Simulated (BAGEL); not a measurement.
# A workflow on CH4AlIn (SMILES [CH2]1[AlH][InH]1)

Aim: the energy (HF/x2c-SVPall), then the energy (NEVPT2(2,2)/x2c-SVPall) of CH4AlIn. 

Program for the calculation: BAGEL 1.2.2.

2 further runs of the same task are left out: 2 set aside as unsound or not needed.

## 1. The structure to begin with

CH4AlIn has 7 atoms, charge 0, and is taken as a singlet. SMILES: `[CH2]1[AlH][InH]1`. At this shape a bond of the SMILES string is far longer than usual.

Bond lengths: C1–Al2 1.874 Å, Al2–In3 2.543 Å, C1–H5 1.092 Å, Al2–H6 1.584 Å, In3–H7 1.731 Å. Angles: C1–Al2–In3 65.0°, C1–Al2–H6 138.7°, In3–Al2–H6 138.8°, Al2–C1–H5 127.0°, Al2–In3–H7 161.6°.

## 2. The energy at HF/x2c-SVPall (DKH2, density fitting with AutoAux) (run 1)

input.json reads:

```json
{ "bagel" : [

{
  "title" : "molecule",
  "basis" : "x2c-svpall.json",
  "df_basis" : "x2c-svpall-autoaux.json",
  "dkh" : true,
  "geometry" : [
    { "atom" : "C", "xyz" : [    -0.46093633,     2.85433305,    -1.00302127 ] },
    { "atom" : "Al", "xyz" : [    -0.16273754,     4.33342168,     2.20063143 ] },
    { "atom" : "In", "xyz" : [     3.02050611,     0.85727048,     1.26748467 ] },
    { "atom" : "H", "xyz" : [    -1.69489536,    -1.75290995,    -1.42636528 ] },
    { "atom" : "H", "xyz" : [    -0.93941498,     3.80467631,    -2.77104904 ] },
    { "atom" : "H", "xyz" : [    -0.22396467,     7.06086340,     3.43103211 ] },
    { "atom" : "H", "xyz" : [     4.64604852,    -1.53285513,    -0.26300452 ] }
  ]
},

{ "title" : "hf" },

{ "title" : "print", "file" : "orbitals.molden", "orbitals" : true }

]}
```

The basis set x2c-SVPall is read from a file made from the Basis Set Exchange's data (not shown).

Launch:

```
$ BAGEL_NUM_THREADS=1 BAGEL input.json > input.out
```

The log of the run:

```text
* using 1 threads per process

  ===============================================================
  ===============================================================

  *** Geometry ***

  { "atom" : "C", "xyz" : [     -0.460936,      2.854333,     -1.003021 ] },
  { "atom" : "Al", "xyz" : [     -0.162738,      4.333422,      2.200631 ] },
  { "atom" : "In", "xyz" : [      3.020506,      0.857270,      1.267485 ] },
  { "atom" : "H", "xyz" : [     -1.694895,     -1.752910,     -1.426365 ] },
  { "atom" : "H", "xyz" : [     -0.939415,      3.804676,     -2.771049 ] },
  { "atom" : "H", "xyz" : [     -0.223965,      7.060863,      3.431032 ] },
  { "atom" : "H", "xyz" : [      4.646049,     -1.532855,     -0.263005 ] },

  Number of auxiliary basis functions:      727

  Since a DF basis is specified, we compute 2- and 3-index integrals:
    o Being stored without compression. Storage requirement is 0.045 GB

  Number of basis functions:       88
  Number of electrons      :       72

    * METHOD: MOLECULE                             0.57

  *** RHF ***

  === Nuclear Repulsion ===
   272.9896063688

      * DIIS with orbital gradients will be used.

  === RHF iteration (x2c-svpall.json) ===
      0      -6158.08095319          0.01769880           0.20
      1      -6158.09641009          0.01909180           0.19
      2      -6158.32516706          0.00205753           0.19
      3      -6158.33185479          0.00059699           0.19
      4      -6158.33275614          0.00028320           0.20
      5      -6158.33300680          0.00012229           0.20
      6      -6158.33305587          0.00004022           0.20
      7      -6158.33306172          0.00002242           0.20
      8      -6158.33306392          0.00001624           0.21
      9      -6158.33306594          0.00000869           0.20
     10      -6158.33306637          0.00000558           0.19
     11      -6158.33306651          0.00000194           0.19
     12      -6158.33306652          0.00000083           0.20
     13      -6158.33306653          0.00000034           0.20
     14      -6158.33306653          0.00000017           0.20
     15      -6158.33306653          0.00000010           0.20
     16      -6158.33306653          0.00000007           0.20
     17      -6158.33306653          0.00000004           0.20
     18      -6158.33306653          0.00000002           0.20
     19      -6158.33306653          0.00000001           0.19
     20      -6158.33306653          0.00000001           0.19
    * SCF iteration converged.

    * Permanent dipole moment:
           (   -0.447002,    -0.989709,    -0.623885) a.u.

    * METHOD: HF                                   4.74

    * METHOD: PRINT                                0.02

  ===============================================================
```

Wall time 5.7 s (1 thread of Arm Neoverse V1, shared host); peak memory 0.2 GiB.

## 3. A single-point energy at NEVPT2(2,2)/x2c-SVPall (DKH2, density fitting with AutoAux) (run 2)

job.json reads:

```json
{ "bagel": [

{
  "title": "molecule",
  "basis": "x2c-svpall.json",
  "df_basis": "x2c-svpall-autoaux.json",
  "angstrom": "false",
  "dkh": "true",
  "geometry": [
    { "atom": "C", "xyz": [ -0.46093633,  2.85433305, -1.00302127 ] },
    { "atom": "Al", "xyz": [ -0.16273754,  4.33342168,  2.20063143 ] },
    { "atom": "In", "xyz": [  3.02050611,  0.85727048,  1.26748467 ] },
    { "atom": "H", "xyz": [ -1.69489536, -1.75290995, -1.42636528 ] },
    { "atom": "H", "xyz": [ -0.93941498,  3.80467631, -2.77104904 ] },
    { "atom": "H", "xyz": [ -0.22396467,  7.06086340,  3.43103211 ] },
    { "atom": "H", "xyz": [  4.64604852, -1.53285513, -0.26300452 ] }
  ]
},
{
  "title": "hf"
},
{
  "title": "nevpt2",
  "nstate": 1,
  "nact": 2,
  "nclosed": 35,
  "active": [35, 37],
  "maxiter": 200,
  "natocc": "true",
  "ncore": 24
},
{
  "title": "print",
  "file": "orbitals.molden",
  "orbitals": "true"
}

]}
```

The basis set x2c-SVPall is read from a file made from the Basis Set Exchange's data (not shown).

Launch:

```
$ BAGEL_NUM_THREADS=1 BAGEL job.json > job.out
```

The log of the run:

```text
* using 1 threads per process

  ===============================================================
  ===============================================================

  *** Geometry ***

  { "atom" : "C", "xyz" : [     -0.460936,      2.854333,     -1.003021 ] },
  { "atom" : "Al", "xyz" : [     -0.162738,      4.333422,      2.200631 ] },
  { "atom" : "In", "xyz" : [      3.020506,      0.857270,      1.267485 ] },
  { "atom" : "H", "xyz" : [     -1.694895,     -1.752910,     -1.426365 ] },
  { "atom" : "H", "xyz" : [     -0.939415,      3.804676,     -2.771049 ] },
  { "atom" : "H", "xyz" : [     -0.223965,      7.060863,      3.431032 ] },
  { "atom" : "H", "xyz" : [      4.646049,     -1.532855,     -0.263005 ] },

  Number of auxiliary basis functions:      727

  Since a DF basis is specified, we compute 2- and 3-index integrals:
    o Being stored without compression. Storage requirement is 0.045 GB

  Number of basis functions:       88
  Number of electrons      :       72

    * METHOD: MOLECULE                             0.56

  *** RHF ***

  === Nuclear Repulsion ===
   272.9896063688

      * DIIS with orbital gradients will be used.

  === RHF iteration (x2c-svpall.json) ===
      0      -6158.08095319          0.01769880           0.19
      1      -6158.09641009          0.01909180           0.18
      2      -6158.32516706          0.00205753           0.18
      3      -6158.33185479          0.00059699           0.18
      4      -6158.33275614          0.00028320           0.18
      5      -6158.33300680          0.00012229           0.19
      6      -6158.33305587          0.00004022           0.18
      7      -6158.33306172          0.00002242           0.18
      8      -6158.33306392          0.00001624           0.18
      9      -6158.33306594          0.00000869           0.18
     10      -6158.33306637          0.00000558           0.18
     11      -6158.33306651          0.00000194           0.18
     12      -6158.33306652          0.00000083           0.18
     13      -6158.33306653          0.00000034           0.18
     14      -6158.33306653          0.00000017           0.18
     15      -6158.33306653          0.00000010           0.18
     16      -6158.33306653          0.00000007           0.19
     17      -6158.33306653          0.00000004           0.19
     18      -6158.33306653          0.00000002           0.18
     19      -6158.33306653          0.00000001           0.18
     20      -6158.33306653          0.00000001           0.19
    * SCF iteration converged.

    * Permanent dipole moment:
           (   -0.447002,    -0.989709,    -0.623885) a.u.

    * METHOD: HF                                   4.42

    * freezing 24 orbitals
  ---------------------------
      CASSCF calculation
  ---------------------------

    ==== Active orbitals : =====
         Orbital 35
         Orbital 37
    ============================

    * nstate   :      1
    * nclosed  :     35
    * nact     :      2
    * nvirt    :     51
  === CASSCF iteration (x2c-svpall.json) ===

    * Using the second-order algorithm

      0  0     -6158.34757256     1.87e-03      0.05

      1  0     -6158.38906758     3.66e-03      0.93

      2  0     -6158.40425110     1.17e-03      1.02

      3  0     -6158.40544028     4.23e-04      1.11

      4  0     -6158.40555585     1.39e-04      1.08

      5  0     -6158.40556821     4.54e-05      1.14

      6  0     -6158.40556953     1.48e-05      1.11

      7  0     -6158.40556967     4.81e-06      1.14

      8  0     -6158.40556968     1.57e-06      1.12

      9  0     -6158.40556968     5.11e-07      1.15

     10  0     -6158.40556968     1.66e-07      1.08

     11  0     -6158.40556968     5.42e-08      1.07

     12  0     -6158.40556968     1.76e-08      0.95

     13  0     -6158.40556968     5.74e-09      0.90

    * Second-order optimization converged. *

     guess   0:   closed 1.                   open ..

  === FCI iteration ===

      0  0     -6158.31741072     8.41e-02      0.00
      1  0     -6158.40227732     1.69e-02      0.00
      2  0 *   -6158.40556968     3.58e-16      0.00

     * ci vector, state   0, <S^2> = 0.0000
       2.     0.8846495662
       .2    -0.4662565227

  === DF-NEVPT2 calculation ===

    * 3-index integral transformation done
    * assembly done

      NEVPT2 correlation energy:   -0.2910679988      0.14

          (+0)     -0.2098189501
          (+0)'    -0.0386128991
          (+1)     -0.0077862061
          (+1)'    -0.0000131437
          (+2)     -0.0002906035
          (-1)     -0.0334777966
          (-1)'    -0.0000188197
          (-2)     -0.0010495801

      NEVPT2 total energy:       -6158.6966376817

    * METHOD: NEVPT2                              14.89

    * METHOD: PRINT                                0.02

  ===============================================================
```

It took 20 s on 1 thread of Arm Neoverse V1, shared host; peak memory 0.21 GiB.

## 4. Outcome

| quantity | value |
| --- | --- |
| run 1, HF/x2c-SVPall: total energy | -6158.33307 Eh |
| run 1, HF/x2c-SVPall: dipole moment | 3.18 D |
| run 1, HF/x2c-SVPall: HOMO energy | -7.89 eV |
| run 1, HF/x2c-SVPall: LUMO energy | -0.54 eV |
| run 1, HF/x2c-SVPall: HOMO–LUMO gap | 7.34 eV |
| run 2, NEVPT2(2,2)/x2c-SVPall: total energy | -6158.69664 Eh |

**Reading.** One bond (run 1, HF/x2c-SVPall) is far stretched, which a spin-restricted single reference describes badly; a broken-symmetry solution may lie lower.
